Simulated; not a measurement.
# Si, Si65 defect cell: relaxing cell and atoms, single point and relaxing the atoms

Aim: for Si, Si65 defect cell, 5 runs in a chain (relaxing cell and atoms, single point and relaxing the atoms).

Computed with an electronic-structure code (DFT PBE, scalar-relativistic, plane waves, PAW, unless a step's input says otherwise).

## (1) The starting structure

Symmetry: Fd-3m, No. 227, cubic system. The conventional cell has a = 5.430 Å, b = 5.430 Å, c = 5.430 Å, α = 90.00°, β = 90.00°, γ = 90.00°. Si (site symmetry -43m) has 4 Si at 2.35 Å as nearest neighbours.

Structure file:

```xyz
2
Lattice="0.0000 2.7150 2.7150 2.7150 0.0000 2.7150 2.7150 2.7150 0.0000" Properties=species:S:1:pos:R:3 pbc="T T T"
Si    0.0000    0.0000    0.0000
Si    1.3575    1.3575    1.3575
```

## (2) Relaxing cell and atoms: Si, no spin

input.yaml reads:

```yaml
crystal:
  lattice:
    - [0.0, 2.715, 2.715]
    - [2.715, 0.0, 2.715]
    - [2.715, 2.715, 0.0]
  atoms:
    - { symbol: Si, position: [0.0, 0.0, 0.0] }
    - { symbol: Si, position: [0.25, 0.25, 0.25] }
scf:
  occupations: { method: gaussian, width: 0.01 }
output:
  forces: true
  stress: true
  eigenvalues: true
  write_density: true
  write_potential: true
  elf: true
  volumetric_format: npy
hamiltonian:
  xc: pbe
kpoints:
  mp_grid: { grid: [10, 10, 10] }
relax:
  f_tol: 0.005
  cell: { stress_tol: 0.02 }
```

Command:

```
$ dft run input.yaml --threads 4 --pin off --max-ram 14336MiB --backend cpu --events-out ev --progress --plain --runs-dir out
```

Standard output:

```text
Warning: RAYON_NUM_THREADS=4 ignored (pool sized by the plan → 4); use --threads N
Engine: dft, aarch64-unknown-linux-gnu
Pseudopotentials: kind: paw
Pseudopotential: Si, paw, valence charge 4, recommended cutoff 420 eV (normal), Si.paw
Functional definition: PBE
  parameter kappa = 0.804
  parameter beta = 0.06672455060314922
  exchange = pbe_x(kappa = kappa, mu = beta*pi^2/3)
  correlation = pbe_c(beta = beta)
Crystal: 2 atoms, lattice volume = 40.026 Å³
Basis set: ecut = 420 eV, 749 PW (Γ), exchange–correlation on 54×54×54 points (8 copies of the dense FFT grid, shifted against one another)
Bands: 8, of which v1, the nominal top of the filled ones, is band 4 counted from 1 (3 counted from 0)
Symmetry: 48 space group operations
Space group: Fd-3m (ITA 227), of the structure as read, at distance tolerance 3.4e-5 Å
k-points: 47 of 1000
Non-local potential: Si, projectors of the file, l = 0: 2, l = 1: 2, l = 2: 2
PAW form: soft (Blöchl's): semilocal exchange-correlation on the pseudo side does not see the compensation charge
PAW one-centre angular grid: Si, 110 points (default); XC on 64 Gauss nodes
Initial density: superposition of atomic densities (neutral atoms: chi_scale 0, normalization atom), corrected by the library's trained network
Initial wavefunctions: pseudopotential atomic-orbital guess
Functional: x = pbe(κ = 0.804, μ = 0.2195149727645171), c = pbe(β = 0.06672455060314922)
SCF iter   1: F=—  HF=-1271.613547 eV  |F-HF|=—  |Δ(HF+E_count)|=         —  Δρ=1.15e-3  dr2=2.87e-4  ethr=1.77e-3  ⟨swp⟩=6.3  Hψ=3407  notcnv=0
preconditioner: auto → none  [insulator: Δε(μ)=0.579 eV  Ē_g=9.480 eV  σ=0.010 eV  W_gap=1.00  n_scr=8 (ndim 8)  ℏωp=16.6 eV  f_vac=0.000  D(μ)=0.00/eV (n_scr^D=0)  ε∞_Penn≈4.1]
SCF iter   2: F=—  HF=-1271.613925 eV  |F-HF|=—  |Δ(HF+E_count)|=   3.78e-4  Δρ=4.80e-4  dr2=4.70e-5  ethr=3.59e-6  ⟨swp⟩=2.3  Hψ=1104  notcnv=0
SCF iter   3: F=—  HF=-1271.613973 eV  |F-HF|=—  |Δ(HF+E_count)|=   4.77e-5  Δρ=9.39e-5  dr2=2.24e-6  ethr=5.87e-7  ⟨swp⟩=2.2  Hψ=570  notcnv=0
SCF iter   4: F=—  HF=-1271.613974 eV  |F-HF|=—  |Δ(HF+E_count)|=   1.30e-6  Δρ=2.17e-5  dr2=1.42e-7  ethr=2.80e-8  ⟨swp⟩=2.0  Hψ=564  notcnv=0
iter 5 did not close the SCF: its close was put off for the readings that it lacked (scf_convergence_deferred on its scf_iter line)
SCF iter   5: F=-1271.613974 eV  HF=-1271.613974 eV  |F-HF|=7.79e-10  |Δ(HF+E_count)|=   2.83e-8  Δρ=2.59e-6  dr2=1.25e-9  ethr=1.78e-9  ⟨swp⟩=2.0  Hψ=564  notcnv=0
SCF iter   6: F=-1271.613974 eV  HF=-1271.613974 eV  |F-HF|=5.00e-12  |Δ(HF+E_count)|=  7.20e-10  Δρ=3.53e-7  dr2=3.15e-11  ethr=1.57e-11  ⟨swp⟩=4.3  Hψ=1721  notcnv=0
SCF 1 converged in 6 iterations: F = -1271.613974 eV  dr2 = 3.15e-11
relax step   1: F+E_penalty+E_count = -1271.61397408 eV  Δ(F+E_penalty+E_count) = +0.000e0 eV  max|allowed force component| = 9.252e-18 eV/Å  Δτ_max = 0.0000 Å  P = +2.062 GPa  Ω = 40.026 Å³  (6 SCF iters, dr2 threshold 1.00e-7 eV, accepted)
Crystal: 2 atoms, lattice volume = 40.695 Å³
Basis set: ecut = 420 eV, 821 PW (Γ), exchange–correlation on 54×54×54 points (8 copies of the dense FFT grid, shifted against one another)
Initial density: handed on by an earlier stage of this run
Initial wavefunctions: those handed on with the density
iter 1 solved again at ethr=6.30e-6 eV; its pass at ethr=3.10e-3 eV (dr2=5.04e-4 eV) is discarded
SCF iter   1: F=—  HF=-1271.619319 eV  |F-HF|=—  |Δ(HF+E_count)|=         —  Δρ=9.50e-4  dr2=5.18e-4  ethr=6.30e-6  ⟨swp⟩=2.8  Hψ=3529  notcnv=0
preconditioner: auto → none  [insulator: Δε(μ)=0.600 eV  Ē_g=9.397 eV  σ=0.010 eV  W_gap=1.00  n_scr=8 (ndim 8)  ℏωp=16.5 eV  f_vac=0.000  D(μ)=0.00/eV (n_scr^D=0)  ε∞_Penn≈4.1]
SCF iter   2: F=—  HF=-1271.619184 eV  |F-HF|=—  |Δ(HF+E_count)|=   1.35e-4  Δρ=3.80e-4  dr2=7.37e-5  ethr=6.30e-6  ⟨swp⟩=1.2  Hψ=406  notcnv=0
SCF iter   3: F=—  HF=-1271.619173 eV  |F-HF|=—  |Δ(HF+E_count)|=   1.07e-5  Δρ=4.23e-5  dr2=5.26e-7  ethr=9.21e-7  ⟨swp⟩=2.1  Hψ=564  notcnv=0
SCF iter   4: F=-1271.619174 eV  HF=-1271.619174 eV  |F-HF|=1.20e-8  |Δ(HF+E_count)|=   5.38e-7  Δρ=3.91e-6  dr2=5.69e-9  ethr=2.50e-9  ⟨swp⟩=9.2  Hψ=2764  notcnv=0
SCF 2 converged in 4 iterations: F = -1271.619174 eV  dr2 = 5.69e-9
relax step   2: F+E_penalty+E_count = -1271.61917396 eV  Δ(F+E_penalty+E_count) = -5.200e-3 eV  max|allowed force component| = 1.480e-16 eV/Å  Δτ_max = 0.0000 Å  P = +0.494 GPa  Ω = 40.695 Å³  energy of the carried Pulay correction = -9.502e-5 eV  (4 SCF iters, dr2 threshold 2.00e-7 eV, accepted)
Crystal: 2 atoms, lattice volume = 40.911 Å³
iter 1 solved again at ethr=6.33e-7 eV; its pass at ethr=3.10e-3 eV (dr2=5.07e-5 eV) is discarded
SCF iter   1: F=—  HF=-1271.619497 eV  |F-HF|=—  |Δ(HF+E_count)|=         —  Δρ=3.01e-4  dr2=5.24e-5  ethr=6.33e-7  ⟨swp⟩=2.6  Hψ=3488  notcnv=0
preconditioner: auto → none  [insulator: Δε(μ)=0.614 eV  Ē_g=9.374 eV  σ=0.010 eV  W_gap=1.00  n_scr=8 (ndim 8)  ℏωp=16.4 eV  f_vac=0.000  D(μ)=0.00/eV (n_scr^D=0)  ε∞_Penn≈4.1]
SCF iter   2: F=—  HF=-1271.619488 eV  |F-HF|=—  |Δ(HF+E_count)|=   9.10e-6  Δρ=1.20e-4  dr2=7.44e-6  ethr=6.33e-7  ⟨swp⟩=1.4  Hψ=422  notcnv=0
SCF iter   3: F=-1271.619487 eV  HF=-1271.619487 eV  |F-HF|=5.09e-8  |Δ(HF+E_count)|=   1.16e-6  Δρ=1.36e-5  dr2=5.57e-8  ethr=2.50e-9  ⟨swp⟩=6.7  Hψ=2203  notcnv=0
SCF 3 converged in 3 iterations: F = -1271.619487 eV  dr2 = 5.57e-8
relax step   3: F+E_penalty+E_count = -1271.61948678 eV  Δ(F+E_penalty+E_count) = -3.128e-4 eV  max|allowed force component| = 8.442e-17 eV/Å  Δτ_max = 0.0000 Å  P = +0.017 GPa  Ω = 40.911 Å³  energy of the carried Pulay correction = -1.253e-4 eV  (3 SCF iters, dr2 threshold 2.00e-7 eV, accepted)
Initial wavefunctions: pseudopotential atomic-orbital guess (no wavefunctions were taken with the density)
iter 1 solved again at ethr=9.05e-8 eV; its pass at ethr=3.10e-3 eV (dr2=7.24e-6 eV) is discarded
SCF iter   1: F=—  HF=-1271.619619 eV  |F-HF|=—  |Δ(HF+E_count)|=         —  Δρ=1.95e-5  dr2=6.38e-8  ethr=9.05e-8  ⟨swp⟩=3.0  Hψ=4645  notcnv=0
preconditioner: auto → none  [insulator: Δε(μ)=0.616 eV  Ē_g=9.375 eV  σ=0.010 eV  W_gap=1.00  n_scr=8 (ndim 8)  ℏωp=16.4 eV  f_vac=0.000  D(μ)=0.00/eV (n_scr^D=0)  ε∞_Penn≈4.1]
SCF iter   2: F=—  HF=-1271.619622 eV  |F-HF|=—  |Δ(HF+E_count)|=   3.82e-6  Δρ=1.01e-5  dr2=1.77e-8  ethr=7.98e-10  ⟨swp⟩=2.5  Hψ=571  notcnv=0
SCF iter   3: F=—  HF=-1271.619622 eV  |F-HF|=—  |Δ(HF+E_count)|=   7.26e-8  Δρ=4.32e-7  dr2=9.59e-11  ethr=2.21e-10  ⟨swp⟩=2.1  Hψ=559  notcnv=0
SCF iter   4: F=-1271.619622 eV  HF=-1271.619622 eV  |F-HF|=4.55e-12  |Δ(HF+E_count)|=  8.46e-11  Δρ=8.78e-8  dr2=1.52e-12  ethr=1.00e-12  ⟨swp⟩=4.0  Hψ=1645  notcnv=0
SCF 4 converged in 4 iterations: F = -1271.619622 eV  dr2 = 1.52e-12
relax step   4: F+E_penalty+E_count = -1271.61962250 eV  Δ(F+E_penalty+E_count) = -1.357e-4 eV  max|allowed force component| = 1.249e-16 eV/Å  Δτ_max = 0.0000 Å  P = +0.023 GPa  Ω = 40.911 Å³  stress off target by 2.35e-2 GPa  SCF on the basis re-selected at this cell (its energy is not comparable with the rows above)  (4 SCF iters)
basis re-selected at this cell: Δ(F+E_penalty+E_count) = -1.357e-4 eV, ΔP = +0.006 GPa vs the last step (what re-selecting the basis moved, of the pressure what is left beyond the Pulay correction that the steps carried, after the strain that the cell walked since its last selection, with what the two solves' SCF thresholds leave and, on support functions, any second-order correction that the steps lacked; it is no measure of the basis error at this ecutwfc). This SCF's stress stands 2.35e-2 GPa from its target on what of the cell is left free (relax.cell.stress_tol is 2.00e-2 GPa) and its largest allowed force component is 1.25e-16 eV/Å (relax.f_tol is 5.00e-3 eV/Å): not within both, so this SCF does not close the relaxation
Crystal: 2 atoms, lattice volume = 40.922 Å³
iter 1 solved again at ethr=1.56e-9 eV; its pass at ethr=3.10e-3 eV (dr2=1.25e-7 eV) is discarded
SCF iter   1: F=—  HF=-1271.619618 eV  |F-HF|=—  |Δ(HF+E_count)|=         —  Δρ=1.51e-5  dr2=1.30e-7  ethr=1.56e-9  ⟨swp⟩=2.2  Hψ=3434  notcnv=0
preconditioner: auto → none  [insulator: Δε(μ)=0.617 eV  Ē_g=9.374 eV  σ=0.010 eV  W_gap=1.00  n_scr=8 (ndim 8)  ℏωp=16.4 eV  f_vac=0.000  D(μ)=0.00/eV (n_scr^D=0)  ε∞_Penn≈4.1]
SCF iter   2: F=—  HF=-1271.619622 eV  |F-HF|=—  |Δ(HF+E_count)|=   4.10e-6  Δρ=5.64e-6  dr2=1.65e-8  ethr=1.56e-9  ⟨swp⟩=2.0  Hψ=550  notcnv=0
SCF iter   3: F=-1271.619622 eV  HF=-1271.619622 eV  |F-HF|=1.29e-10  |Δ(HF+E_count)|=   2.66e-9  Δρ=7.46e-7  dr2=1.85e-10  ethr=1.72e-11  ⟨swp⟩=5.0  Hψ=1826  notcnv=0
SCF 5 converged in 3 iterations: F = -1271.619622 eV  dr2 = 1.85e-10
relax step   5: F+E_penalty+E_count = -1271.61962183 eV  Δ(F+E_penalty+E_count) = +6.661e-7 eV  max|allowed force component| = 6.476e-17 eV/Å  Δτ_max = 0.0000 Å  P = +0.000 GPa  Ω = 40.922 Å³  energy of the carried Pulay correction = -1.456e-6 eV  (3 SCF iters, dr2 threshold 1.38e-9 eV, accepted)
iter 1 solved again at ethr=9.00e-8 eV; its pass at ethr=3.10e-3 eV (dr2=7.20e-6 eV) is discarded
SCF iter   1: F=—  HF=-1271.619622 eV  |F-HF|=—  |Δ(HF+E_count)|=         —  Δρ=1.22e-6  dr2=3.97e-10  ethr=9.00e-8  ⟨swp⟩=3.0  Hψ=4649  notcnv=0
eigensolver tolerance schedule: the retry pair's looser diagonalisation over-reported the residual by 18146.87 of it (diagonalisation noise at 1.11 of the residual, at the tolerance the schedule requests for it); recorded, not acted on — ethr = c·dr2/N_el stays at c = 1.0e-1
SCF iter   2: F=—  HF=-1271.619625 eV  |F-HF|=—  |Δ(HF+E_count)|=   3.16e-6  Δρ=5.78e-7  dr2=6.79e-11  ethr=4.96e-12  ⟨swp⟩=3.4  Hψ=738  notcnv=0
SCF iter   3: F=—  HF=-1271.619625 eV  |F-HF|=—  |Δ(HF+E_count)|=  7.25e-11  Δρ=2.83e-7  dr2=1.59e-11  ethr=1.00e-12  ⟨swp⟩=1.9  Hψ=488  notcnv=0
SCF iter   4: F=-1271.619625 eV  HF=-1271.619625 eV  |F-HF|=4.55e-13  |Δ(HF+E_count)|=  3.16e-11  Δρ=2.52e-8  dr2=2.49e-13  ethr=1.00e-12  ⟨swp⟩=4.0  Hψ=1543  notcnv=0
SCF 6 converged in 4 iterations: F = -1271.619625 eV  dr2 = 2.49e-13
relax step   6: F+E_penalty+E_count = -1271.61962519 eV  Δ(F+E_penalty+E_count) = -3.357e-6 eV  max|allowed force component| = 1.168e-16 eV/Å  Δτ_max = 0.0000 Å  P = +0.000 GPa  Ω = 40.922 Å³  stress off target by 3.24e-4 GPa  SCF on the basis re-selected at this cell (its energy is not comparable with the rows above)  (4 SCF iters)
basis re-selected at this cell: Δ(F+E_penalty+E_count) = -3.357e-6 eV, ΔP = +0.000 GPa vs the last step (what re-selecting the basis moved, of the pressure what is left beyond the Pulay correction that the steps carried, after the strain that the cell walked since its last selection, with what the two solves' SCF thresholds leave and, on support functions, any second-order correction that the steps lacked; it is no measure of the basis error at this ecutwfc). This SCF's stress stands 3.24e-4 GPa from its target on what of the cell is left free (relax.cell.stress_tol is 2.00e-2 GPa) and its largest allowed force component is 1.17e-16 eV/Å (relax.f_tol is 5.00e-3 eV/Å): within both
SCF converged after 4 iterations
Free energy (F): -1271.619625 eV
Harris-Foulkes:  -1271.619625 eV  (|F-HF|=4.55e-13)
Internal energy: -1271.619625 eV  (E = F + TS)
E sigma→0 (E₀):  -1271.619625 eV
Fermi energy:    6.311445 eV
--- Per-component energies (eV) ---
  E_band       = 8.014911
  E_kinetic    = 80.137634
  E_local      = -56.152117  (includes V_loc(G=0)·N_el)
  E_nonlocal   = 51.748419
  E_hartree    = 15.178045
  E_xc         = -110.121222
  E_vxc        = -93.152036  (∫ρ·V_xc dr)
  E_paw        = -1025.529503  (= ΣΔE_a)
  E_vpaw       = -4.923095  (= ΣTr[D̂ρ^β])
  E_aug_tail   = 0.000013  (compensation charges beyond the density's cutoff)
  E_ewald      = -226.880895
  E_smearing   = -0.000000  (= −TS)
  E_closure    = 0.000000  (closes the sum)
  Σ components = -1271.619625   (vs F -1271.619625, Δ=0.00e0)
--- Forces (eV/Å), atoms counted from 1 ---
  atom   1  Si    -0.00000000    -0.00000000    -0.00000000
  atom   2  Si     0.00000000     0.00000000     0.00000000
  max |Σ_I F_I| component: 2.31e-17 eV/Å
--- Stress (GPa, compression-positive) ---
        0.000324      -0.000000      -0.000000
        0.000000       0.000324      -0.000000
        0.000000       0.000000       0.000324
  P = ⅓ Tr σ = 0.0003 GPa (0.003 kbar)
--- Band table (eV; the first three rows and the last of 47) ---
  k-point 0: bands = ["-5.8100", "6.0031", "6.0031", "6.0031", "8.5549", "8.5549", "8.5549", "9.1187"]
  k-point 1: bands = ["-5.6815", "4.8595", "5.8091", "5.8091", "8.5184", "8.8407", "8.8407", "10.0931"]
  k-point 2: bands = ["-5.3023", "3.0197", "5.4350", "5.4350", "8.1476", "9.3426", "9.3426", "11.8687"]
  k-point 46: bands = ["-1.6061", "-1.6061", "2.3184", "2.3184", "9.4262", "9.4262", "11.8581", "11.8581"]
--- Relaxed structure (4 steps of the walk, 4 accepted, 2 SCFs on fresh bases) ---
  F+E_penalty+E_count = -1271.61962519 eV   max|allowed force component| = 1.168e-16 eV/Å   (the final SCF, on the basis selected at the relaxed cell)
  cell:  # Å, volume = 40.9217 Å³
    - [2.866146768503769e-34, 2.7351084681430753, 2.7351084681430753]
    - [2.7351084681430753, 6.369215041119489e-35, 2.7351084681430753]
    - [2.7351084681430753, 2.7351084681430753, 1.0827665569903132e-34]
  atoms:
    - { symbol: Si, position: [2.1428778540220162e-35, -7.389233979386272e-37, -8.128157377324886e-36] }
    - { symbol: Si, position: [0.25, 0.25, 0.25] }
```

Run time: 3.9 s. Hardware: 4 threads of Arm Neoverse V1, shared host; peak memory 0.3 GiB.

The steps of the relaxation:

```csv
step,energy from step 1 (eV/cell),largest force component (eV/Å),pressure (GPa),volume (Å³)
1,0.0000,0.0000,2.06,40.03
2,-0.0052,0.0000,0.49,40.70
3,-0.0055,0.0000,0.02,40.91
4,-0.0056,0.0000,0.02,40.91
5,-0.0056,0.0000,0.00,40.92
6,-0.0057,0.0000,0.00,40.92
```

Step 1 is the start. Steps 4, 6 each repeat the geometry before them on a plane-wave basis chosen anew, so the energy can jump there without any move.

Lengths and angles in the start's conventional setting:

|  | before | after | change |
| --- | --- | --- | --- |
| a (Å) | 5.430 | 5.470 | +0.7 % |
| b (Å) | 5.430 | 5.470 | +0.7 % |
| c (Å) | 5.430 | 5.470 | +0.7 % |
| volume (Å³/atom) | 20.01 | 20.46 | +2.2 % |
| shortest distance (Å) | 2.351 | 2.369 | +0.7 % |
| space group (0.01 Å) | Fd-3m | Fd-3m | same |

The run keeps the 48 symmetry operations of the start, so it could not have lowered the symmetry.

The maps below are laid out on this run's own conventional cell (a, b, c = 5.470, 5.470, 5.470 Å).

Density in a lattice plane of the grid's cell (edges 5.47 and 5.47 Å, at 0.000 of the third edge), which holds Si.

Values in e/Å³, 12 rows by 12 columns:
```
0.24 0.36 0.33 0.16 0.07 0.04 0.03 0.04 0.07 0.16 0.33 0.36
0.34 0.33 0.26 0.16 0.10 0.07 0.06 0.07 0.10 0.16 0.26 0.33
0.16 0.16 0.16 0.16 0.16 0.16 0.16 0.16 0.16 0.16 0.16 0.16
0.06 0.07 0.10 0.16 0.26 0.33 0.34 0.33 0.26 0.16 0.10 0.07
0.03 0.04 0.07 0.16 0.33 0.36 0.24 0.36 0.33 0.16 0.07 0.04
0.02 0.03 0.06 0.16 0.34 0.24 0.05 0.24 0.34 0.16 0.06 0.03
0.03 0.04 0.07 0.16 0.33 0.36 0.24 0.36 0.33 0.16 0.07 0.04
0.06 0.07 0.10 0.16 0.26 0.33 0.34 0.33 0.26 0.16 0.10 0.07
0.16 0.16 0.16 0.16 0.16 0.16 0.16 0.16 0.16 0.16 0.16 0.16
0.34 0.33 0.26 0.16 0.10 0.07 0.06 0.07 0.10 0.16 0.26 0.33
0.24 0.36 0.33 0.16 0.07 0.04 0.03 0.04 0.07 0.16 0.33 0.36
0.05 0.24 0.34 0.16 0.06 0.03 0.02 0.03 0.06 0.16 0.34 0.24
```
Columns run along the first of these edges and rows up along the second, over one cell in 12 and 12 even steps from the bottom left corner. Atoms in the plane (fractional): Si at (0.00, 0.00), Si at (0.50, 0.50).

ELF in the same plane.

Values, 12 rows by 12 columns:
```
0.30 0.55 0.75 0.53 0.18 0.05 0.03 0.05 0.18 0.53 0.75 0.55
0.64 0.75 0.75 0.53 0.29 0.18 0.14 0.18 0.29 0.53 0.75 0.75
0.47 0.53 0.53 0.47 0.53 0.53 0.47 0.53 0.53 0.47 0.53 0.53
0.14 0.18 0.29 0.53 0.75 0.75 0.64 0.75 0.75 0.53 0.29 0.18
0.03 0.05 0.18 0.53 0.75 0.55 0.30 0.55 0.75 0.53 0.18 0.05
0.01 0.03 0.14 0.47 0.64 0.30 0.54 0.30 0.64 0.47 0.14 0.03
0.03 0.05 0.18 0.53 0.75 0.55 0.30 0.55 0.75 0.53 0.18 0.05
0.14 0.18 0.29 0.53 0.75 0.75 0.64 0.75 0.75 0.53 0.29 0.18
0.47 0.53 0.53 0.47 0.53 0.53 0.47 0.53 0.53 0.47 0.53 0.53
0.64 0.75 0.75 0.53 0.29 0.18 0.14 0.18 0.29 0.53 0.75 0.75
0.30 0.55 0.75 0.53 0.18 0.05 0.03 0.05 0.18 0.53 0.75 0.55
0.54 0.30 0.64 0.47 0.14 0.03 0.01 0.03 0.14 0.47 0.64 0.30
```
Columns run along the first of these edges and rows up along the second, over one cell in 12 and 12 even steps from the bottom left corner. Atoms in the plane (fractional): Si at (0.00, 0.00), Si at (0.50, 0.50).

Both are smooth fields of the valence electrons: close to the nuclei they are not physical.

Maxima of ELF outside the ion cores: 0.95 on the Si–Si line, 1.0 Å from Si.

## (3) Single point

It takes the final geometry of step 2: a supercell is built.

input.yaml reads:

```yaml
crystal:
  lattice:
    - [10.9404338726, 0.0, 0.0]
    - [0.0, 10.9404338726, 0.0]
    - [0.0, 0.0, 10.9404338726]
  atoms:
    - { symbol: Si, position: [0.5, 0.0, 0.0] }
    - { symbol: Si, position: [0.75, 0.25, 0.0] }
    - { symbol: Si, position: [0.75, 0.0, 0.25] }
    - { symbol: Si, position: [0.0, 0.0, 0.0] }
    - { symbol: Si, position: [0.25, 0.25, 0.0] }
    - { symbol: Si, position: [0.5, 0.5, 0.0] }
    - { symbol: Si, position: [0.75, 0.75, 0.0] }
    - { symbol: Si, position: [0.25, 0.0, 0.25] }
    - { symbol: Si, position: [0.5, 0.25, 0.25] }
    - { symbol: Si, position: [0.75, 0.5, 0.25] }
    - { symbol: Si, position: [0.5, 0.0, 0.5] }
    - { symbol: Si, position: [0.75, 0.25, 0.5] }
    - { symbol: Si, position: [0.75, 0.0, 0.75] }
    - { symbol: Si, position: [0.0, 0.5, 0.0] }
    - { symbol: Si, position: [0.25, 0.75, 0.0] }
    - { symbol: Si, position: [0.0, 0.25, 0.25] }
    - { symbol: Si, position: [0.25, 0.5, 0.25] }
    - { symbol: Si, position: [0.5, 0.75, 0.25] }
    - { symbol: Si, position: [0.0, 0.0, 0.5] }
    - { symbol: Si, position: [0.25, 0.25, 0.5] }
    - { symbol: Si, position: [0.5, 0.5, 0.5] }
    - { symbol: Si, position: [0.75, 0.75, 0.5] }
    - { symbol: Si, position: [0.25, 0.0, 0.75] }
    - { symbol: Si, position: [0.5, 0.25, 0.75] }
    - { symbol: Si, position: [0.75, 0.5, 0.75] }
    - { symbol: Si, position: [0.0, 0.75, 0.25] }
    - { symbol: Si, position: [0.0, 0.5, 0.5] }
    - { symbol: Si, position: [0.25, 0.75, 0.5] }
    - { symbol: Si, position: [0.0, 0.25, 0.75] }
    - { symbol: Si, position: [0.25, 0.5, 0.75] }
    - { symbol: Si, position: [0.5, 0.75, 0.75] }
    - { symbol: Si, position: [0.0, 0.75, 0.75] }
    - { symbol: Si, position: [0.625, 0.125, 0.125] }
    - { symbol: Si, position: [0.875, 0.375, 0.125] }
    - { symbol: Si, position: [0.875, 0.125, 0.375] }
    - { symbol: Si, position: [0.125, 0.125, 0.125] }
    - { symbol: Si, position: [0.375, 0.375, 0.125] }
    - { symbol: Si, position: [0.625, 0.625, 0.125] }
    - { symbol: Si, position: [0.875, 0.875, 0.125] }
    - { symbol: Si, position: [0.375, 0.125, 0.375] }
    - { symbol: Si, position: [0.625, 0.375, 0.375] }
    - { symbol: Si, position: [0.875, 0.625, 0.375] }
    - { symbol: Si, position: [0.625, 0.125, 0.625] }
    - { symbol: Si, position: [0.875, 0.375, 0.625] }
    - { symbol: Si, position: [0.875, 0.125, 0.875] }
    - { symbol: Si, position: [0.125, 0.625, 0.125] }
    - { symbol: Si, position: [0.375, 0.875, 0.125] }
    - { symbol: Si, position: [0.125, 0.375, 0.375] }
    - { symbol: Si, position: [0.375, 0.625, 0.375] }
    - { symbol: Si, position: [0.625, 0.875, 0.375] }
    - { symbol: Si, position: [0.125, 0.125, 0.625] }
    - { symbol: Si, position: [0.375, 0.375, 0.625] }
    - { symbol: Si, position: [0.625, 0.625, 0.625] }
    - { symbol: Si, position: [0.875, 0.875, 0.625] }
    - { symbol: Si, position: [0.375, 0.125, 0.875] }
    - { symbol: Si, position: [0.625, 0.375, 0.875] }
    - { symbol: Si, position: [0.875, 0.625, 0.875] }
    - { symbol: Si, position: [0.125, 0.875, 0.375] }
    - { symbol: Si, position: [0.125, 0.625, 0.625] }
    - { symbol: Si, position: [0.375, 0.875, 0.625] }
    - { symbol: Si, position: [0.125, 0.375, 0.875] }
    - { symbol: Si, position: [0.375, 0.625, 0.875] }
    - { symbol: Si, position: [0.625, 0.875, 0.875] }
    - { symbol: Si, position: [0.125, 0.875, 0.875] }
scf:
  occupations: { method: gaussian, width: 0.01 }
output:
  forces: true
  stress: true
  eigenvalues: true
hamiltonian:
  xc: pbe
kpoints:
  mp_grid: { grid: [1, 1, 1] }
```

Command:

```
$ dft run input.yaml --threads 4 --pin off --max-ram 14336MiB --backend cpu --events-out ev --progress --plain --runs-dir out
```

Standard output, cut to the lines that bear on the results:

```text
Warning: RAYON_NUM_THREADS=4 ignored (pool sized by the plan → 4); use --threads N
[...]
[... 3 set-up lines as earlier in the session ...]
[...]
Crystal: 64 atoms, lattice volume = 1309.494 Å³
Basis set: ecut = 420 eV, 25677 PW (Γ), exchange–correlation on 150×150×150 points (8 copies of the dense FFT grid, shifted against one another)
[...]
  atom   4  Si     0.00000000     0.00000000     0.00000000
  atom   5  Si     0.00000000     0.00000000    -0.00000000
  atom   6  Si     0.00000000    -0.00000000    -0.00000000
  atom   7  Si     0.00000000     0.00000000    -0.00000000
  atom   8  Si     0.00000000     0.00000000    -0.00000000
[...]
--- Stress (GPa, compression-positive) ---
        0.787060       0.000000      -0.000000
        0.000000       0.787060       0.000000
       -0.000000       0.000000       0.787060
  P = ⅓ Tr σ = 0.7871 GPa (7.871 kbar)
--- Band table (eV) ---
[...]
```

Run time: 7.4 s. Hardware: 4 threads of Arm Neoverse V1, shared host; peak memory 1 GiB.

[end of part 1 of 3]
